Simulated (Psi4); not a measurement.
# CH3BFN (SMILES [H]/N=C(\B)F) at wB97X/def2-SVPD

Aim: the vertical singlet–triplet gap of CH3BFN at wB97X/def2-SVPD, from 2 runs. 

Program for the calculation: Psi4 1.11.

## Step 1: The molecule

The species is CH3BFN (7 atoms), meant as a singlet with charge 0. SMILES: `[H]/N=C(\B)F`. The shape is that of a PBE0-D4/def2-TZVP optimisation.

Bond lengths: B1–C2 1.561 Å, C2–N3 1.256 Å, C2–F4 1.341 Å, B1–H5 1.191 Å, B1–H6 1.192 Å, N3–H7 1.018 Å. Angles: B1–C2–N3 126.3°, B1–C2–F4 116.4°, N3–C2–F4 117.0°, C2–B1–H5 119.8°, C2–B1–H6 118.6°, C2–N3–H7 110.2°, H5–B1–H6 121.5°.

## Step 2: The energy at wB97X/def2-SVPD

File ch3bfn.py:

```python
import psi4

psi4.set_memory(1600000000)
psi4.set_num_threads(1)
psi4.core.set_output_file('ch3bfn.out', False)

molecule = psi4.geometry("""
0 1
B     -0.350500     0.865300    -0.251700
C      0.571400    -0.355700     0.056300
N      0.197700    -1.487600     0.452000
F      1.864300    -0.223700    -0.274300
H     -0.170600     1.508700    -1.237600
H     -1.272000     1.080800     0.473100
H     -0.779100    -1.455800     0.736500
symmetry c1
""")

psi4.set_options({
    'basis': 'def2-SVPD',
    'puream': True,
    'e_convergence': 1e-09,
    'd_convergence': 1e-08,
    'scf_type': 'pk',
    'dft_radial_points': 99,
    'dft_spherical_points': 590,
})

result, w = psi4.energy("WB97X", molecule=molecule, return_wfn=True)
print(f'total energy {result:.8f} hartree = {result * 27.211386:.5f} eV')
```

The run is started by

```
$ python ch3bfn.py
```

ch3bfn.out:

```text
[...]
  Running in c1 symmetry.
[...]
  Nuclear repulsion =  102.238370836204879
[...]
  Multiplicity = 1
[...]
  Nalpha       = 15
  Nbeta        = 15
[...]
    Number of basis functions: 107
[...]
   @RKS iter   1:  -219.00198205814033   -6.86740e-01   4.40093e-03 DIIS/ADIIS
[...]
   @RKS iter  13:  -219.10150837443859   -6.39488e-12   4.51791e-09 DIIS
[...]
    Orbital Energies [Eh]
    ---------------------
    Doubly Occupied:
       1A    -24.778597     2A    -14.425894     3A    -10.395580
       4A     -6.902330     5A     -1.351912     6A     -1.054100
       7A     -0.765310     8A     -0.703794     9A     -0.631673
      10A     -0.605130    11A     -0.571290    12A     -0.515520
      13A     -0.487044    14A     -0.438773    15A     -0.409136
[...]
  @RKS Final Energy:  -219.10150837443859
   => Energetics <=
    Nuclear Repulsion Energy =            102.2383708362048793
    One-Electron Energy =                -501.5127131070654514
    Two-Electron Energy =                 199.8011340811846708
    DFT Exchange-Correlation Energy =     -19.6283001847626828
    Empirical Dispersion Energy =           0.0000000000000000
    VV10 Nonlocal Energy =                  0.0000000000000000
    Total Energy =                       -219.1015083744385947
[...]
 Multipole Moments:
 ------------------------------------------------------------------------------------
     Multipole            Electronic (a.u.)      Nuclear  (a.u.)        Total (a.u.)
 ------------------------------------------------------------------------------------
 L = 1.  Multiply by 2.5417464519 to convert [e a0] to [Debye]
 Dipole X            :          3.2167412           -4.1097801           -0.8930389
 Dipole Y            :         -0.1045230            0.7417037            0.6371806
 Dipole Z            :         -0.4204044            0.4867777            0.0663733
 Magnitude           :                                                    1.0990555
[...]
```

On the terminal:

```text
Memory set to   1.490 GiB by Python driver.
  Threads set to 1 by Python driver.
total energy -219.10150837 hartree = -5962.05572 eV
```

Run time: 25 s. Hardware: 1 thread of Intel Xeon 6975P-C (Granite Rapids), shared host; peak memory 0.73 GiB.

## Step 3: The triplet, same level

File job.inp:

```
memory 1600 mb

molecule {
  0 3
  B
  C 1 r2
  N 2 r3 1 a3
  F 2 r4 3 a4 1 d4
  H 1 r5 2 a5 3 d5
  H 1 r6 5 a6 2 d6
  H 3 r7 2 a7 4 d7

  r2 = 1.560642
  r3 = 1.255957
  a3 = 126.26398
  r4 = 1.341011
  a4 = 116.95234
  d4 = -172.13369
  r5 = 1.190935
  a5 = 119.78974
  d5 = -135.46248
  r6 = 1.192031
  a6 = 121.49764
  d6 = -175.46101
  r7 = 1.017885
  a7 = 110.20842
  d7 = 175.99553
  symmetry c1
}

set reference uks
set puream true
set e_convergence 1e-09
set d_convergence 1e-08
set scf_type pk
set dft_radial_points 99
set dft_spherical_points 590
set maxiter 200

e_tot, wfn = energy("wb97x/def2-SVPD", return_wfn=True)
oeprop(wfn, "WIBERG_LOWDIN_INDICES", "DIPOLE", "QUADRUPOLE")
```

The run is started by

```
$ psi4 job.inp job.out -n 1
```

job.out:

```text
[...]
  Running in c1 symmetry.
[...]
  Nuclear repulsion =  102.238376853188512
[...]
  Multiplicity = 3
[...]
  Nalpha       = 16
  Nbeta        = 14
[...]
    Number of basis functions: 107
[...]
   @UKS iter   1:  -218.90173159081343   -5.86490e-01   3.14340e-03 ADIIS/DIIS
[...]
   @UKS iter  21:  -218.96484574879537   -6.33804e-12   4.34141e-09 DIIS
[...]
   @S^2 Observed:                2.011736170E+00
[...]
    Orbital Energies [Eh]
    ---------------------
    Alpha Occupied:
       1A    -24.802404     2A    -14.508058     3A    -10.420227
       4A     -6.842417     5A     -1.375544     6A     -1.121695
       7A     -0.800684     8A     -0.733173     9A     -0.677002
      10A     -0.633012    11A     -0.574206    12A     -0.562765
      13A     -0.514337    14A     -0.472831    15A     -0.447930
      16A     -0.274101
    Alpha Virtual:
      17A      0.062864    18A      0.078043    19A      0.120872
      20A      0.147307    21A      0.177493    22A      0.183897
      23A      0.189731    24A      0.198604    25A      0.212914
[...]
  @UKS Final Energy:  -218.96484574879537
   => Energetics <=
    Nuclear Repulsion Energy =            102.2383768531885124
    One-Electron Energy =                -500.8911010936220691
    Two-Electron Energy =                 199.2905404905285138
    DFT Exchange-Correlation Energy =     -19.6026619988903335
    Empirical Dispersion Energy =           0.0000000000000000
    VV10 Nonlocal Energy =                  0.0000000000000000
    Total Energy =                       -218.9648457487953692
[...]
 Multipole Moments:
 ------------------------------------------------------------------------------------
     Multipole            Electronic (a.u.)      Nuclear  (a.u.)        Total (a.u.)
 ------------------------------------------------------------------------------------
 L = 1.  Multiply by 2.5417464519 to convert [e a0] to [Debye]
 Dipole X            :          0.2011311           -0.3373368           -0.1362057
 Dipole Y            :          2.1736568           -3.0139960           -0.8403392
 Dipole Z            :          3.3594561           -2.9119411            0.4475150
 Magnitude           :                                                    0.9617648
 L = 2.  Multiply by 1.3450342976 to convert [e a0^2] to [Debye ang]
 Quadrupole XX       :        -22.7295077            4.2953512          -18.4341565
 Quadrupole XY       :        -10.7959235           11.1567936            0.3608702
[...]
```

It took 54 s on 1 thread of Intel Xeon 6975P-C (Granite Rapids), shared host; peak memory 0.74 GiB.

## Step 4: Summary of results

At wB97X/def2-SVPD:

| quantity | value |
| --- | --- |
| singlet: total energy | -219.10151 Eh |
| singlet: dipole moment | 2.79 D |
| singlet: HOMO energy | -11.13 eV |
| singlet: LUMO energy | -0.61 eV |
| singlet: HOMO–LUMO gap | 10.53 eV |
| triplet: total energy | -218.96485 Eh |
| triplet: dipole moment | 2.44 D |
| triplet: HOMO energy (highest over α and β) | -7.46 eV |
| triplet: LUMO energy (lowest over α and β) | -4.12 eV |
| triplet: ⟨S²⟩ | 2.012 |
| vertical energy of the triplet above the singlet | 3.719 eV |

In words: At this shape the triplet lies 3.72 eV (86 kcal/mol) above the singlet.
